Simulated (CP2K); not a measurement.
# C2H9BOSi (SMILES BC([SiH3])CO): GFN2-xTB

What is the energy difference between two shapes of C2H9BOSi at GFN2-xTB? 

Program for the calculation: CP2K 2026.2.

3 further runs of the same task are left out: 2 that didn't finish, 1 set aside as unsound or not needed.

**1. The system as given**

The species is C2H9BOSi (14 atoms), meant as a singlet with charge 0. SMILES: `BC([SiH3])CO`. Geometry: a rough force-field guess. This is one conformer, not always the lowest.

Bond lengths: B1–C2 1.565 Å, C2–Si3 1.844 Å, C2–C4 1.530 Å, C4–O5 1.468 Å, B1–H6 1.175 Å, B1–H7 1.214 Å, C2–H8 1.132 Å, Si3–H9 1.470 Å, Si3–H10 1.491 Å, Si3–H11 1.493 Å, C4–H12 1.128 Å, C4–H13 1.020 Å, O5–H14 0.980 Å. Some angles: B1–C2–Si3 106.8°, B1–C2–C4 114.2°, Si3–C2–C4 108.2°, C2–C4–O5 108.6°, B1–C2–H8 112.2°, Si3–C2–H8 106.0°, C4–C2–H8 109.0°, C2–B1–H6 123.1°, C2–B1–H7 119.1°, C2–Si3–H9 111.8°.

**2. Energy and forces at GFN2-xTB**

Input file run.inp:

```
&global
    project run
    run_type ENERGY_FORCE
    print_level MEDIUM
&end global
&force_eval
    method QUICKSTEP
    &dft
        &qs
            method XTB
            eps_default 1.0E-10
            &xtb
                gfn_type TBLITE
                &tblite
                    method GFN2
                &end tblite
                check_atomic_charges F
            &end xtb
        &end qs
        &poisson
            periodic NONE
            poisson_solver ANALYTIC
        &end poisson
        &scf
            scf_guess ATOMIC
            eps_scf 1.0E-06
            max_scf 150
            added_mos 4
            &diagonalization
                algorithm STANDARD
            &end diagonalization
            &mixing
                method DIRECT_P_MIXING
                alpha 0.4
            &end mixing
            &smear ON
                method FERMI_DIRAC
                electronic_temperature [K] 300
            &end smear
        &end scf
        &print
            &moments
                periodic F
                reference COM
                max_moment 1
            &end moments
            &mo ON
                energies T
                occupation_numbers T
                ndigits 6
                &each
                    qs_scf 0
                &end each
                add_last NUMERIC
            &end mo
            &hirshfeld OFF
            &end hirshfeld
        &end print
    &end dft
    &subsys
        &cell
            abc 14.8 13.2 14.5
            periodic NONE
        &end cell
        &coord
            B     -1.348400     0.297200     0.906100
            C     -0.111900     0.371900    -0.049500
            Si     1.391700     0.292600     1.015100
            C     -0.036300    -0.768000    -1.067200
            O     -1.206500    -0.686200    -1.949100
            H     -2.205700    -0.497400     0.784800
            H     -1.532700     1.192100     1.705100
            H     -0.054300     1.360200    -0.598900
            H      2.627000     0.384000     0.222800
            H      1.436600    -0.974700     1.798900
            H      1.415600     1.418800     1.994500
            H     -0.143000    -1.747400    -0.517600
            H      0.785800    -0.743100    -1.669900
            H     -1.031000     0.070700    -2.546300
        &end coord
        &topology
            &center_coordinates
            &end center_coordinates
        &end topology
    &end subsys
    &print
        &forces ON
        &end forces
    &end print
&end force_eval
```

Command:

```console
$ OMP_NUM_THREADS=1 cp2k.psmp -i run.inp -o run.out
```

Output (excerpt; [...] marks lines left out):

```text
CP2K| version string:                                       CP2K version 2026.2
[...]
 GLOBAL| Method name                                                        CP2K
[...]
 GLOBAL| Run type                                                   ENERGY_FORCE
[...]
                             - Atoms:                                         14
[...]
                             - Spherical basis functions:                     34
[...]
 Number of electrons:                                                         30
[...]
  *** SCF run converged in    18 steps ***
[...]
  Fermi energy:                                                -0.28406507019041
[...]
 TB_DIPOLE| Moment [Debye]          2.18290356       0.97372073       0.39759507
 TB_DIPOLE| Derivative [a.u.]       0.00000000       0.00000000       0.00000000
[...]
 ENERGY| Total FORCE_EVAL ( QS ) energy [hartree]            -15.858000560315068
 FORCES| Atomic forces [hartree/bohr]
 FORCES|   Atom     x               y               z               |f|
 FORCES|      1 -1.14527442E-02  1.93958969E-02  3.06144694E-03   2.27318856E-02
 FORCES|      2 -1.48184841E-02  9.01547043E-03 -1.65489189E-02   2.39735874E-02
 FORCES|      3  2.88724195E-02  1.24977218E-03  3.22189869E-02   4.32809617E-02
 FORCES|      4 -7.44686003E-02 -7.58406877E-03  2.28469133E-02   7.82628391E-02
 FORCES|      5  2.18777913E-02  5.06284207E-03  1.73330976E-03   2.25227548E-02
 FORCES|      6  6.98496806E-03 -1.68455031E-03  2.16538639E-03   7.50442448E-03
 FORCES|      7  4.07726230E-03 -1.20548719E-02 -1.10966851E-02   1.68843248E-02
 FORCES|      8 -3.01977891E-03 -1.61427474E-02  9.77291395E-03   1.91106569E-02
 FORCES|      9 -1.66021720E-03 -6.73442192E-04 -1.27728215E-03   2.20029435E-03
 FORCES|     10 -2.98261792E-04  5.86898232E-03 -4.89885822E-03   7.65066830E-03
 FORCES|     11 -2.97366153E-04 -6.28116298E-03 -6.43840002E-03   8.99969054E-03
 FORCES|     12  3.06616618E-03  1.61684327E-02 -1.39480768E-02   2.15723999E-02
 FORCES|     13  4.71620582E-02 -1.43199515E-03 -2.62710466E-02   5.40044279E-02
[...]
```

Run time: 0.97 s. Hardware: 1 thread of Intel Xeon 6975P-C (Granite Rapids), shared host; peak memory 0.19 GiB.

**3. The distorted shape at the same level**

Input file molecule.inp:

```
&GLOBAL
    PROJECT_NAME molecule
    RUN_TYPE ENERGY_FORCE
    PRINT_LEVEL MEDIUM
&END GLOBAL
&FORCE_EVAL
    METHOD QUICKSTEP
    &DFT
        CHARGE 0
        MULTIPLICITY 1
        # Quickstep
        &QS
            METHOD XTB
            EPS_DEFAULT 1.0E-10
            &XTB
                GFN_TYPE TBLITE
                &TBLITE
                    METHOD GFN2
                &END TBLITE
                CHECK_ATOMIC_CHARGES F
            &END XTB
        &END QS
        # cluster boundary conditions
        &POISSON
            PERIODIC NONE
            POISSON_SOLVER ANALYTIC
        &END POISSON
        # SCF settings
        &SCF
            SCF_GUESS ATOMIC
            EPS_SCF 1.0E-06
            MAX_SCF 150
            ADDED_MOS 4
            &DIAGONALIZATION
                ALGORITHM STANDARD
            &END DIAGONALIZATION
            &MIXING
                METHOD DIRECT_P_MIXING
                ALPHA 0.4
            &END MIXING
            &SMEAR ON
                METHOD FERMI_DIRAC
                ELECTRONIC_TEMPERATURE [K] 300
            &END SMEAR
        &END SCF
        &PRINT
            &MOMENTS
                PERIODIC F
                REFERENCE COM
                MAX_MOMENT 1
            &END MOMENTS
            &MO ON
                ENERGIES T
                OCCUPATION_NUMBERS T
                NDIGITS 6
                &EACH
                    QS_SCF 0
                &END EACH
                ADD_LAST NUMERIC
            &END MO
            &HIRSHFELD OFF
            &END HIRSHFELD
        &END PRINT
    &END DFT
    # atoms, cell and kinds
    &SUBSYS
        &CELL
            ABC [angstrom] 14.8 13.2 14.5
            PERIODIC NONE
        &END CELL
        &COORD
            B     -1.367057     0.299121     0.921731
            C     -0.108304     0.365427    -0.058052
            Si     1.385181     0.285236     1.038950
            C     -0.032331    -0.770126    -1.078430
            O     -1.215809    -0.693227    -1.921210
            H     -2.179757    -0.493491     0.745641
            H     -1.561201     1.179831     1.662972
            H     -0.060509     1.375992    -0.575085
            H      2.634647     0.380796     0.252647
            H      1.438211    -0.985896     1.795244
            H      1.404625     1.430443     2.018032
            H     -0.144560    -1.762864    -0.531357
            H      0.774139    -0.753954    -1.650099
            H     -1.029849     0.057688    -2.520281
        &END COORD
        &TOPOLOGY
            &CENTER_COORDINATES
            &END CENTER_COORDINATES
        &END TOPOLOGY
    &END SUBSYS
    &PRINT
        &FORCES ON
        &END FORCES
    &END PRINT
&END FORCE_EVAL
```

Command:

```console
$ OMP_NUM_THREADS=1 cp2k.psmp molecule.inp > molecule.out
```

Output (excerpt; [...] marks lines left out):

```text
CP2K| version string:                                       CP2K version 2026.2
[...]
 GLOBAL| Method name                                                        CP2K
[...]
 GLOBAL| Run type                                                   ENERGY_FORCE
[...]
                             - Atoms:                                         14
[...]
                             - Spherical basis functions:                     34
[...]
 Number of electrons:                                                         30
[...]
  *** SCF run converged in    18 steps ***
[...]
  Fermi energy:                                                -0.28477678430819
[...]
 TB_DIPOLE| Moment [Debye]          1.98229500       0.94175032       0.44701163
 TB_DIPOLE| Derivative [a.u.]       0.00000000       0.00000000       0.00000000
[...]
 ENERGY| Total FORCE_EVAL ( QS ) energy [hartree]            -15.854026456624331
 FORCES| Atomic forces [hartree/bohr]
 FORCES|   Atom     x               y               z               |f|
 FORCES|      1  9.00382459E-03  1.33558644E-02 -1.87018859E-02   2.46821496E-02
 FORCES|      2 -1.70871443E-02  1.33237147E-02 -7.94987209E-04   2.16823403E-02
 FORCES|      3  2.70848467E-02  6.45274106E-03  2.63053785E-02   3.83040432E-02
 FORCES|      4 -9.86718436E-02 -1.37521458E-02  5.00254580E-02   1.11480046E-01
 FORCES|      5  2.13989624E-02  6.45717921E-03 -5.07807491E-03   2.29215531E-02
 FORCES|      6 -3.71460729E-03 -1.01450879E-02  3.21934225E-03   1.12732107E-02
 FORCES|      7  1.59844685E-03  2.34921470E-04  1.36251902E-03   2.11345180E-03
 FORCES|      8 -2.08512106E-03 -1.97591357E-02  7.60949296E-03   2.12761735E-02
 FORCES|      9 -3.70804333E-03 -5.22417952E-04  2.45281303E-04   3.75268821E-03
 FORCES|     10 -7.21050205E-04  3.80182530E-03 -2.50875670E-03   4.61168616E-03
 FORCES|     11 -6.06004172E-04 -9.77208860E-03 -8.56174803E-03   1.30063248E-02
 FORCES|     12  4.59641544E-03  2.02186475E-02 -1.31461081E-02   2.45507820E-02
 FORCES|     13  7.14690744E-02 -1.52056999E-04 -4.63229674E-02   8.51684744E-02
[...]
```

It took 0.95 s on 1 thread of Intel Xeon 6975P-C (Granite Rapids), shared host; peak memory 0.19 GiB.

**4. Outcome**

Level: GFN2-xTB.

| quantity | value |
| --- | --- |
| first shape: total energy | -15.85800 Eh |
| first shape: dipole moment (from atomic charges alone) | 2.42 D |
| first shape: HOMO energy | -10.81 eV |
| first shape: LUMO energy | -6.83 eV |
| first shape: HOMO–LUMO gap | 3.97 eV |
| first shape: largest force on an atom | 4.024 eV/Å |
| distorted shape: total energy | -15.85403 Eh |
| distorted shape: dipole moment (from atomic charges alone) | 2.24 D |
| distorted shape: HOMO energy | -10.73 eV |
| distorted shape: LUMO energy | -6.85 eV |
| distorted shape: HOMO–LUMO gap | 3.88 eV |
| distorted shape: largest force on an atom | 5.733 eV/Å |
| energy change with the atoms displaced | 0.108 eV |

With the atoms displaced the energy rises by 0.11 eV (10.4 kJ/mol). The first shape isn't relaxed at this level, so the change isn't measured from a minimum. The largest force (first shape) is 4.02 eV/Å: the shape isn't a stationary point for this species at this level. The dipole (first shape) comes from point charges on the atoms alone, without atomic dipoles, so it is partial. The dipole (distorted shape) comes from point charges on the atoms alone, without atomic dipoles, so it is partial.
